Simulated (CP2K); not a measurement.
**BSiH3ClF (SMILES FB([SiH3])Cl) at PM3**

What is the energy change on altering one bond length of BSiH3ClF at PM3? 

The results are computed with CP2K 2026.2.

1 further run of the same task is left out (it didn't finish).

### Step 1. Starting point

The species is BSiH3ClF (7 atoms), meant as a singlet with charge 0. SMILES: `FB([SiH3])Cl`. The shape is that of a GFN2-xTB optimisation.

Bond lengths: F1–B2 1.326 Å, B2–Si3 1.991 Å, B2–Cl4 1.723 Å, Si3–H5 1.464 Å, Si3–H6 1.467 Å, Si3–H7 1.467 Å. Angles: F1–B2–Si3 121.1°, F1–B2–Cl4 114.2°, Si3–B2–Cl4 124.7°, B2–Si3–H5 112.6°, B2–Si3–H6 111.5°, B2–Si3–H7 111.6°, H5–Si3–H6 107.3°, H5–Si3–H7 107.3°, H6–Si3–H7 106.3°.

### Step 2. Energy and forces at PM3

Contents of molecule.inp:

```
&GLOBAL
  PROJECT_NAME molecule
  RUN_TYPE ENERGY_FORCE
  PRINT_LEVEL MEDIUM
&END GLOBAL

&FORCE_EVAL
  METHOD Quickstep
  &DFT
    CHARGE 0
    MULTIPLICITY 1
    &QS
      METHOD PM3
      EPS_DEFAULT 1.0E-10
      &SE
        &COULOMB
          CUTOFF [angstrom] 50
          RC_RANGE [angstrom] 0
        &END COULOMB
        &EXCHANGE
          CUTOFF [angstrom] 50
          RC_RANGE [angstrom] 0
        &END EXCHANGE
      &END SE
    &END QS
    &POISSON
      PERIODIC NONE
      POISSON_SOLVER ANALYTIC
    &END POISSON
    &SCF
      SCF_GUESS ATOMIC
      EPS_SCF 1.0E-07
      MAX_SCF 30
      &OT ON
        MINIMIZER CG
        PRECONDITIONER FULL_SINGLE_INVERSE
      &END OT
      &OUTER_SCF
        EPS_SCF 1.0E-07
        MAX_SCF 5
      &END OUTER_SCF
    &END SCF
    ! extra output
    &PRINT
      &MOMENTS
        PERIODIC F
        REFERENCE COM
        MAX_MOMENT 1
      &END MOMENTS
      &MO_CUBES
        NLUMO 3
        NHOMO -1
        WRITE_CUBE F
      &END MO_CUBES
      &HIRSHFELD OFF
      &END HIRSHFELD
    &END PRINT
  &END DFT
  &SUBSYS
    ! vacuum box
    &CELL
      ABC [angstrom] 11.6 11.3 10.4
      PERIODIC NONE
    &END CELL
    &COORD
      UNIT bohr
      F     -1.5656570    -3.1912372     2.0133709
      B     -1.3275704    -1.6825366     0.0272121
      Si     1.0353620     1.2438177     0.0852266
      Cl    -3.2081880    -2.4979534    -2.5025643
      H      1.0668827     2.6297996    -2.3089619
      H      0.3615424     3.0518510     2.0763366
      H      3.6376283     0.4462777     0.6093800
    &END COORD
    &TOPOLOGY
      &CENTER_COORDINATES
      &END CENTER_COORDINATES
    &END TOPOLOGY
  &END SUBSYS
  &PRINT
    &FORCES ON
    &END FORCES
  &END PRINT
&END FORCE_EVAL
```

Run with:

```console
OMP_NUM_THREADS=1 cp2k.psmp molecule.inp > molecule.out
```

The program printed:

```text
CP2K| version string:                                       CP2K version 2026.2
[...]
 GLOBAL| Method name                                                        CP2K
[...]
 GLOBAL| Run type                                                   ENERGY_FORCE
[...]
                             - Atoms:                                          7
[...]
                             - Spherical basis functions:                     19
[...]
 Number of electrons:                                                         24
[...]
     1 OT CG       0.80E-01    0.0     0.49386244       -29.9386060497 -2.99E+01
[...]
    20 OT CG       0.13E+00    0.0     0.00000005       -34.3913512284 -2.70E-13
  *** SCF run converged in    20 steps ***
  Core-core repulsion energy [eV]:                           1120.06283254473146
  Core Hamiltonian energy [eV]:                             -1497.81654259559332
  Two-electron integral energy [eV]:                        -1116.16509914416633
  Electronic energy [eV]:                                   -2055.89909216767637
  Total energy [eV]:                                         -935.83625962294514
  Atomic reference energy [eV]:                               931.26921265186331
  Heat of formation [kcal/mol]:                              -105.31861347153693
[...]
 SE_DIPOLE| Moment [Debye]         -1.09636088      -0.97870908      -0.65689445
 SE_DIPOLE| Derivative [a.u.]       0.00000000       0.00000000       0.00000000
 *** WARNING in qs_scf_post_se.F:140 :: Printing of MO cube files not ***
 *** implemented for Semi-Empirical method.                           ***
 ENERGY| Total FORCE_EVAL ( QS ) energy [hartree]            -34.391351228447945
 FORCES| Atomic forces [hartree/bohr]
 FORCES|   Atom     x               y               z               |f|
 FORCES|      1  3.53302230E-03 -1.54233376E-03  9.82039577E-03   1.05499390E-02
 FORCES|      2 -3.61449736E-03  2.95968273E-03 -1.24159288E-02   1.32657303E-02
 FORCES|      3 -7.62856873E-03 -8.15875093E-03 -1.95689840E-03   1.13397411E-02
 FORCES|      4  9.81423084E-03  9.01306931E-03  5.42266922E-03   1.43861005E-02
 FORCES|      5 -1.72247149E-03  9.99648661E-04 -5.56272867E-03   5.90848167E-03
 FORCES|      6 -3.84536166E-03  1.28388623E-03  3.94121699E-03   5.65405709E-03
 FORCES|      7  3.46364609E-03 -4.55520225E-03  7.51273846E-04   5.77157900E-03
 FORCES| Sum     1.52655666E-16 -2.77555756E-16  8.60422844E-16
 FORCES| Total atomic force                                       9.16879720E-16
[...]
```

It took 0.56 s on 1 thread of Arm Neoverse V2, shared host.

### Step 3. The distorted shape, same level

Contents of gas.inp:

```
&GLOBAL
    PROJECT_NAME gas
    RUN_TYPE ENERGY_FORCE
    PRINT_LEVEL MEDIUM
&END GLOBAL
&FORCE_EVAL
    METHOD QS
    &DFT
        ! Quickstep
        &QS
            METHOD PM3
            EPS_DEFAULT 1.0E-10
            &SE
                &COULOMB
                    CUTOFF [angstrom] 50
                    RC_RANGE [angstrom] 0
                &END COULOMB
                &EXCHANGE
                    CUTOFF [angstrom] 50
                    RC_RANGE [angstrom] 0
                &END EXCHANGE
            &END SE
        &END QS
        ! isolated system
        &POISSON
            PERIODIC NONE
            POISSON_SOLVER ANALYTIC
        &END POISSON
        ! self-consistent field
        &SCF
            SCF_GUESS ATOMIC
            EPS_SCF 1.0E-07
            MAX_SCF 30
            &OT
                MINIMIZER CG
                PRECONDITIONER FULL_SINGLE_INVERSE
            &END OT
            &OUTER_SCF
                EPS_SCF 1.0E-07
                MAX_SCF 5
            &END OUTER_SCF
        &END SCF
        &PRINT
            &MOMENTS
                PERIODIC F
                REFERENCE COM
                MAX_MOMENT 1
            &END MOMENTS
            &MO_CUBES
                NLUMO 3
                NHOMO -1
                WRITE_CUBE F
            &END MO_CUBES
            &HIRSHFELD OFF
            &END HIRSHFELD
        &END PRINT
    &END DFT
    ! structure
    &SUBSYS
        &CELL
            ABC 11.5 11.1 10.4
            PERIODIC NONE
        &END CELL
        &COORD
            UNIT bohr
            F     -1.3293108    -2.8985375     2.0191743
            B     -1.0912242    -1.3898369     0.0330154
            Si     1.0353620     1.2438177     0.0852266
            Cl    -2.9718419    -2.2052537    -2.4967610
            H      1.0668827     2.6297996    -2.3089619
            H      0.3615424     3.0518510     2.0763366
            H      3.6376283     0.4462777     0.6093800
        &END COORD
        &TOPOLOGY
            &CENTER_COORDINATES
            &END CENTER_COORDINATES
        &END TOPOLOGY
    &END SUBSYS
    &PRINT
        &FORCES ON
        &END FORCES
    &END PRINT
&END FORCE_EVAL
```

Run with:

```console
OMP_NUM_THREADS=1 cp2k.psmp -i gas.inp -o gas.out
```

The program printed:

```text
CP2K| version string:                                       CP2K version 2026.2
[...]
 GLOBAL| Method name                                                        CP2K
[...]
 GLOBAL| Run type                                                   ENERGY_FORCE
[...]
                             - Atoms:                                          7
[...]
                             - Spherical basis functions:                     19
[...]
 Number of electrons:                                                         24
[...]
     1 OT CG       0.80E-01    0.0     0.48999183       -29.9647184937 -3.00E+01
[...]
    20 OT CG       0.16E+00    0.0     0.00000006       -34.3900006644 -4.69E-13
  *** SCF run converged in    20 steps ***
  Core-core repulsion energy [eV]:                           1141.90476090965353
  Core Hamiltonian energy [eV]:                             -1497.03542322963131
  Two-electron integral energy [eV]:                        -1161.33769317430006
  Electronic energy [eV]:                                   -2077.70426981678111
  Total energy [eV]:                                         -935.79950890712780
  Atomic reference energy [eV]:                               931.26921265186331
  Heat of formation [kcal/mol]:                              -104.47112176442697
[...]
 SE_DIPOLE| Moment [Debye]         -1.08525322      -1.02535919      -0.56632791
 SE_DIPOLE| Derivative [a.u.]       0.00000000       0.00000000       0.00000000
 *** WARNING in qs_scf_post_se.F:140 :: Printing of MO cube files not ***
 *** implemented for Semi-Empirical method.                           ***
 ENERGY| Total FORCE_EVAL ( QS ) energy [hartree]            -34.390000664433671
 FORCES| Atomic forces [hartree/bohr]
 FORCES|   Atom     x               y               z               |f|
 FORCES|      1  2.65218411E-04 -7.60094937E-03  1.30462092E-02   1.51012697E-02
 FORCES|      2 -2.75445856E-02 -2.53441248E-02 -1.51404986E-02   4.03765224E-02
 FORCES|      3  1.64825261E-02  2.37425311E-02 -4.85659418E-03   2.93081551E-02
 FORCES|      4  1.11084698E-02  9.39755905E-03  7.46434393E-03   1.63532458E-02
 FORCES|      5 -9.24957831E-04  1.99441500E-03 -5.53588918E-03   5.95645089E-03
 FORCES|      6 -3.36887057E-03  1.83032022E-03  4.11113176E-03   5.62145581E-03
 FORCES|      7  3.98219969E-03 -4.01975120E-03  9.11297057E-04   5.73121072E-03
 FORCES| Sum    -2.91433544E-16  6.93889390E-17 -4.09394740E-16
 FORCES| Total atomic force                                       5.07299112E-16
[...]
```

It took 0.56 s on 1 thread of Arm Neoverse V2, shared host.

### Step 4. What came out

Level: PM3.

| quantity | value |
| --- | --- |
| first shape: total energy | -34.39135 Eh |
| first shape: dipole moment | 1.61 D |
| first shape: heat of formation at this unrelaxed shape | -105.3 kcal/mol |
| first shape: largest force on an atom | 0.740 eV/Å |
| distorted shape: total energy | -34.39000 Eh |
| distorted shape: dipole moment | 1.60 D |
| distorted shape: heat of formation at this unrelaxed shape | -104.5 kcal/mol |
| distorted shape: largest force on an atom | 2.076 eV/Å |
| energy change with the B2–Si3 bond shortened from 1.991 to 1.791 Å | 0.037 eV |

With the B2–Si3 bond shortened from 1.991 to 1.791 Å the energy rises by 0.04 eV (3.5 kJ/mol). The first shape isn't relaxed at this level, so the change isn't measured from a minimum. The largest force (first shape) is 0.74 eV/Å: the shape isn't a stationary point for this species at this level.
